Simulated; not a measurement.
# Si2NH7 + H2 + H2O: a complex and its separated parts

Aim: how far the complex at one end of a reaction step lies below its separated, relaxed parts, level by level.

The runs use an electronic-structure code, Gaussian basis; PBE0-D4/def2-TZVP structures, single points in def2-TZVPP, no counterpoise correction.

Levels: SPW92, PBE-D4, BLYP-D4, r2SCAN-D4, B97M-V, PBE0-D4, B3LYP-D4, r2SCAN0-D4, BHLYP-D4, CAM-B3LYP-D4, wB97X-V, wB97M-V, B2PLYP, PBE-QIDH, RPA on PBE, Hartree-Fock, MP2, CCSD, CCSD(T).

Correlated methods freeze the cores. B3LYP uses VWN-RPA correlation. B2PLYP carries no dispersion term here.

113 further runs of the same task are left out: 113 set aside as unsound or not needed. Runs told in other sessions of the task aren't counted.

## 1. The system as given

The complex: 15 atoms, charge 0, spin multiplicity 1.

Atoms are counted from 1 here; the program's logs count them from 0.

Bond lengths: Si1–H3 1.495 Å, Si1–H4 1.487 Å, Si1–Si5 2.347 Å, Si1–N7 1.752 Å, H2–H8 0.747 Å, Si5–H10 1.491 Å, Si5–H11 1.482 Å, Si5–H12 1.487 Å, H6–O9 0.975 Å, N7–H13 1.012 Å, N7–H14 1.011 Å, O9–H15 0.959 Å. Angles: H3–Si1–H4 107.0°, H3–Si1–Si5 109.1°, H3–Si1–N7 113.0°, H4–Si1–Si5 111.9°, H4–Si1–N7 105.9°, Si5–Si1–N7 110.1°, Si1–Si5–H10 107.2°, Si1–Si5–H11 112.6°, Si1–Si5–H12 109.9°, H10–Si5–H11 108.5°, H10–Si5–H12 108.1°, H11–Si5–H12 110.4°, Si1–N7–H13 116.0°, Si1–N7–H14 116.1°, H13–N7–H14 108.8°, H6–O9–H15 106.2°.

Coordinates:

```xyz
15
charge 0, multiplicity 1
Si   -0.4819   -1.2595   -0.6277
H     0.1979    0.0657    3.2851
H    -1.1562   -2.1743   -1.5992
H    -0.4511   -1.9637    0.6821
Si   -1.6821    0.7537   -0.5115
H     1.5449    0.6428    0.0342
N     1.1903   -0.9390   -1.0388
H     0.2495    0.4190    2.6285
O     1.3896    1.5369    0.3898
H    -3.1018    0.4414   -0.8453
H    -1.6390    1.3641    0.8383
H    -1.1684    1.7081   -1.5292
H     1.3492   -0.4843   -1.9283
H     1.8264   -1.7202   -0.9547
H     1.9329    1.6095    1.1766
```

Its parts: Si2NH7 holds atoms 1, 3, 4, 5, 7, 10, 11, 12, 13, 14; H2 holds atoms 2, 8; H2O holds atoms 6, 9, 15. Each part counts its atoms afresh in its own runs.

## 2. Relaxing Si2NH7 alone

File relax-a/in.yaml:

```yaml
crystal:
  periodic: [false, false, false]
  atoms:
    - {symbol: Si, position_ang: [-0.481929, -1.259503, -0.627690]}
    - {symbol: H, position_ang: [-1.156219, -2.174318, -1.599220]}
    - {symbol: H, position_ang: [-0.451132, -1.963734, 0.682085]}
    - {symbol: Si, position_ang: [-1.682092, 0.753655, -0.511455]}
    - {symbol: N, position_ang: [1.190304, -0.938973, -1.038768]}
    - {symbol: H, position_ang: [-3.101770, 0.441393, -0.845322]}
    - {symbol: H, position_ang: [-1.638962, 1.364073, 0.838328]}
    - {symbol: H, position_ang: [-1.168360, 1.708068, -1.529206]}
    - {symbol: H, position_ang: [1.349191, -0.484284, -1.928298]}
    - {symbol: H, position_ang: [1.826396, -1.720173, -0.954716]}
basis:
  gaussian: {orbitals: def2-TZVP}
hamiltonian: {xc: pbe0, dispersion: d4}
relax: {f_tol: 0.005, max_steps: 200}
```

Command:

```console
dft run in.yaml --threads 8 --pin off --events-out ev --progress --plain --max-ram 19148MiB
```

The runs that follow: Relaxing H2 alone; Relaxing H2O alone; SPW92/def2-TZVPP; PBE-D4/def2-TZVPP; BLYP-D4/def2-TZVPP; r2SCAN-D4/def2-TZVPP; B97M-V/def2-TZVPP; PBE0-D4/def2-TZVPP; B3LYP-D4/def2-TZVPP; r2SCAN0-D4/def2-TZVPP; BHLYP-D4/def2-TZVPP; CAM-B3LYP-D4/def2-TZVPP; wB97X-V/def2-TZVPP; wB97M-V/def2-TZVPP; B2PLYP/def2-TZVPP; PBE-QIDH/def2-TZVPP; RPA on PBE/def2-TZVPP; CCSD(T)/def2-TZVPP; Vibrations of Si2NH7; Vibrations of H2; Vibrations of H2O.

Q: Predict the outcome of this session. Wanted: complex less parts, CCSD(T)/def2-TZVPP; with zero-point energy; largest T1 diagnostic.

As calculated:

```
                              quantity      value
complex less parts, CCSD(T)/def2-TZVPP  -0.286 eV
                with zero-point energy  -0.136 eV
                 largest T1 diagnostic      0.011
```

At CCSD(T) the complex lies 0.286 eV below its parts. The functionals run from PBE-QIDH, off by +0.017 eV, to SPW92, off by -0.272 eV, against CCSD(T). By rung, the mean size of the error is: LDA 0.272, GGA 0.072, meta-GGA 0.029, hybrid 0.034, range-separated hybrid 0.039, double hybrid 0.034 eV. The double hybrids carry no dispersion term here, unlike the levels marked D4 or V. PBE-D4 gives a relative energy 0.095 eV too low, outside chemical accuracy (1 kcal/mol, 0.043 eV). No counterpoise was applied, and triple zeta lacks some correlation, so the CCSD(T) reference has a basis error of its own, and close matches with it are partly luck.

Run times: 198 of the runs behind this (inputs of 2 to 15 atoms) took 0.05 s to 2.5 min of wall time each (median 0.62 s), on 8 threads of Arm Neoverse V2. For example: PBE-D4/def2-TZVPP (9 runs, 2 to 15 atoms), 0.05 to 1.3 s each; B3LYP-D4/def2-TZVPP (9 runs, 2 to 15 atoms), 0.1 to 1.7 s each; CAM-B3LYP-D4/def2-TZVPP (9 runs, 2 to 15 atoms), 0.1 to 2 s each; r2SCAN0-D4/def2-TZVPP (9 runs, 2 to 15 atoms), 0.25 to 2.9 s each; B97M-V/def2-TZVPP (9 runs, 2 to 15 atoms), 0.1 to 5.5 s each; PBE0-D4/def2-TZVP (2 runs, 15 atoms), 2.1 to 2.5 min each. Each time covers all that its run computed. The hosts were shared with other jobs. The program was a development build.
